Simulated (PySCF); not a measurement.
# Solver options tried on CsB

Aim: find out which solver settings change the answer for CsB.

Method: each script names its method and basis; program: PySCF 2.14.0.

7 further runs of the same task are left out: 2 for a known fault of the program, 5 that didn't finish.

## 1. Starting geometry

CsB: 2 atoms, charge 0, spin multiplicity 1.

Bond lengths: Cs1–B2 2.718 Å.

## 2. The base run

input.py

```python
from pyscf import gto, scf, mcscf

mol = gto.M(
    atom='Cs 0 0 0; B 0 0 2.718',
    basis='def2-tzvpp',
    ecp={'Cs': 'def2-tzvpp'},
    charge=0,
    spin=0,
    verbose=4,
)
mf = scf.RHF(mol)
mf.kernel()
mc = mcscf.CASCI(mf, 6, 8)
mc.kernel()
mc.analyze()
mf.dip_moment()
print('orbital energies (hartree):', mf.mo_energy[..., max(0, mol.nelec[1]-3):mol.nelec[0]+3].round(4))
```

Command:

```sh
> OMP_NUM_THREADS=1 python input.py
```

The log of this run is left out.

In short: E(SCF) = -44.319777 Eh, 12 cycles, E(CAS) − E(SCF) = -0.00047 Eh, μ = 8.42 D (of the SCF density).

The bond length is a typed value, not an optimised one.

## 3. Smearing width 0.2 hartree

Run 1 changes smearing width: none → 0.2 hartree; step after the SCF: casci → none.

input.py, as its differences from that of step 2:

```diff
@@ -1,2 +1,2 @@
-from pyscf import gto, scf, mcscf
+from pyscf import gto, scf
 
@@ -11,6 +11,4 @@
 mf = scf.RHF(mol)
+mf = scf.addons.smearing_(mf, sigma=0.2, method='fermi')
 mf.kernel()
-mc = mcscf.CASCI(mf, 6, 8)
-mc.kernel()
-mc.analyze()
 mf.dip_moment()
```

Command:

```sh
> OMP_NUM_THREADS=1 python input.py
```

The program printed:

```text
PySCF version 2.14.0

[INPUT] verbose = 4
[INPUT] num. atoms = 2
[INPUT] num. electrons = 14
[INPUT] charge = 0
[INPUT] spin (= nelec alpha-beta = 2S) = 0
[INPUT] symmetry False subgroup None
[INPUT] Mole.unit = angstrom
[INPUT] Symbol           X                Y                Z      unit          X                Y                Z       unit  Magmom
[INPUT]  1 Cs     0.000000000000   0.000000000000   0.000000000000 AA    0.000000000000   0.000000000000   0.000000000000 Bohr   0.0
[INPUT]  2 B      0.000000000000   0.000000000000   2.718000000000 AA    0.000000000000   0.000000000000   5.136275606568 Bohr   0.0

nuclear repulsion = 8.7612121013245
number of shells = 23
number of NR pGTOs = 93
number of NR cGTOs = 67
basis = def2-tzvpp
ecp = {'Cs': 'def2-tzvpp'}

******** <class 'pyscf.scf.smearing.SmearingRHF'> ********
method = SmearingRHF
initial guess = minao
damping factor = 0
level_shift factor = 0
DIIS = <class 'pyscf.scf.diis.CDIIS'>
diis_start_cycle = 1
diis_space = 8
diis_damp = 0
SCF conv_tol = 1e-09
SCF conv_tol_grad = None
SCF max_cycles = 50
direct_scf = True
direct_scf_tol = 1e-13
Set gradient conv threshold to 3.16228e-05
Initial guess from minao.
init E= -40.9056895664131
    sigma = 0.2  Optimized mu = -0.516085462416  entropy = 16.8620565571
    Total E(T) = -42.6445609946068  Free energy = -46.0169723060289  E0 = -44.3307666503178
cycle= 1 E= -42.6445609946068  delta_E= -1.74  |g|= 0.608  |ddm|=  5.4
    sigma = 0.2  Optimized mu = -0.551830535981  entropy = 17.2426341568
    Total E(T) = -42.4903760289961  Free energy = -45.9389028603523  E0 = -44.2146394446742
cycle= 2 E= -42.4903760289961  delta_E= 0.154  |g|= 0.766  |ddm|= 1.62
    sigma = 0.2  Optimized mu = -0.500352744216  entropy = 17.3662547378
    Total E(T) = -42.6095383779947  Free energy = -46.0827893255591  E0 = -44.3461638517769
cycle= 3 E= -42.6095383779947  delta_E= -0.119  |g|= 0.333  |ddm|= 1.22
    sigma = 0.2  Optimized mu = -0.503723733055  entropy = 17.6496417902
    Total E(T) = -42.5815360770808  Free energy = -46.1114644351238  E0 = -44.3465002561023
cycle= 4 E= -42.5815360770808  delta_E= 0.028  |g|= 0.0355  |ddm|= 0.271
    sigma = 0.2  Optimized mu = -0.50963416976  entropy = 17.5451968815
    Total E(T) = -42.6028359263559  Free energy = -46.1118753026657  E0 = -44.3573556145108
cycle= 5 E= -42.6028359263559  delta_E= -0.0213  |g|= 0.00866  |ddm|= 0.112
    sigma = 0.2  Optimized mu = -0.508065917563  entropy = 17.5711734507
    Total E(T) = -42.5976727740176  Free energy = -46.1119074641542  E0 = -44.3547901190859
cycle= 6 E= -42.5976727740176  delta_E= 0.00516  |g|= 0.00161  |ddm|= 0.03
    sigma = 0.2  Optimized mu = -0.507997810015  entropy = 17.5726925569
    Total E(T) = -42.5973704074434  Free energy = -46.1119089188211  E0 = -44.3546396631322
cycle= 7 E= -42.5973704074434  delta_E= 0.000302  |g|= 0.000675  |ddm|= 0.00279
    sigma = 0.2  Optimized mu = -0.508080474327  entropy = 17.5731185604
    Total E(T) = -42.5972853751454  Free energy = -46.1119090872282  E0 = -44.3545972311868
cycle= 8 E= -42.5972853751454  delta_E= 8.5e-05  |g|= 0.00021  |ddm|= 0.00159
    sigma = 0.2  Optimized mu = -0.508051046586  entropy = 17.5734966223
    Total E(T) = -42.5972097806658  Free energy = -46.1119091051337  E0 = -44.3545594428997
cycle= 9 E= -42.5972097806658  delta_E= 7.56e-05  |g|= 1.77e-05  |ddm|= 0.000578
    sigma = 0.2  Optimized mu = -0.508052431011  entropy = 17.5735134301
    Total E(T) = -42.5972064192574  Free energy = -46.1119091052704  E0 = -44.3545577622639
cycle= 10 E= -42.5972064192574  delta_E= 3.36e-06  |g|= 2.2e-06  |ddm|= 3.42e-05
    sigma = 0.2  Optimized mu = -0.508052347522  entropy = 17.5735149672
    Total E(T) = -42.597206111839  Free energy = -46.1119091052722  E0 = -44.3545576085556
cycle= 11 E= -42.597206111839  delta_E= 3.07e-07  |g|= 5.75e-07  |ddm|= 3.9e-06
    sigma = 0.2  Optimized mu = -0.508052397397  entropy = 17.5735145479
    Total E(T) = -42.5972061956913  Free energy = -46.1119091052721  E0 = -44.3545576504817
cycle= 12 E= -42.5972061956913  delta_E= -8.39e-08  |g|= 8.27e-08  |ddm|= 1.1e-06
    sigma = 0.2  Optimized mu = -0.508052399507  entropy = 17.5735145378
    Total E(T) = -42.5972061977219  Free energy = -46.1119091052722  E0 = -44.354557651497
cycle= 13 E= -42.5972061977219  delta_E= -2.03e-09  |g|= 5.3e-08  |ddm|= 5.07e-08
    sigma = 0.2  Optimized mu = -0.508052398951  entropy = 17.5735145591
    Total E(T) = -42.5972061934442  Free energy = -46.1119091052724  E0 = -44.3545576493583
cycle= 14 E= -42.5972061934442  delta_E= 4.28e-09  |g|= 3.48e-08  |ddm|= 2.99e-08
    sigma = 0.2  Optimized mu = -0.508052400547  entropy = 17.5735145295
    Total E(T) = -42.5972061993632  Free energy = -46.1119091052724  E0 = -44.3545576523178
cycle= 15 E= -42.5972061993632  delta_E= -5.92e-09  |g|= 2.9e-08  |ddm|= 3.12e-08
    sigma = 0.2  Optimized mu = -0.50805240081  entropy = 17.573514535
    Total E(T) = -42.597206198266  Free energy = -46.1119091052723  E0 = -44.3545576517692
cycle= 16 E= -42.597206198266  delta_E= 1.1e-09  |g|= 2.54e-08  |ddm|= 8.17e-09
    sigma = 0.2  Optimized mu = -0.508052404758  entropy = 17.5735144803
    Total E(T) = -42.5972062092045  Free energy = -46.1119091052723  E0 = -44.3545576572384
cycle= 17 E= -42.5972062092045  delta_E= -1.09e-08  |g|= 4.9e-09  |ddm|= 7.45e-08
    sigma = 0.2  Optimized mu = -0.508052404618  entropy = 17.57351448
    Total E(T) = -42.5972062092722  Free energy = -46.1119091052724  E0 = -44.3545576572723
cycle= 18 E= -42.5972062092722  delta_E= -6.77e-11  |g|= 5.25e-09  |ddm|= 2.78e-09
    sigma = 0.2  Optimized mu = -0.508052404753  entropy = 17.5735144821
    Total E(T) = -42.5972062088622  Free energy = -46.1119091052722  E0 = -44.3545576570672
Extra cycle  E= -42.5972062088622  delta_E= 4.1e-10  |g|= 7.49e-09  |ddm|= 1.13e-08
converged SCF energy = -42.5972062088622
Dipole moment(X, Y, Z, Debye): -0.00000,  0.00000,  5.29456
orbital energies (hartree): [-0.8254 -0.5804 -0.2107 -0.2107 -0.2058 -0.0636]
```

Run time: 1.3 s. Hardware: 1 thread of Intel Xeon Platinum 8375C at 2.90GHz, shared host.

The smearing width (0.2 hartree) was meant as a poor choice, so the numbers below may not describe CsB as the base run means it. This run: E(SCF) = -42.597206 Eh, μ = 5.29 D (reversed against the base).

The energy is that at the smeared occupations, without the entropy term.

(Continued in part 2 of 3.)
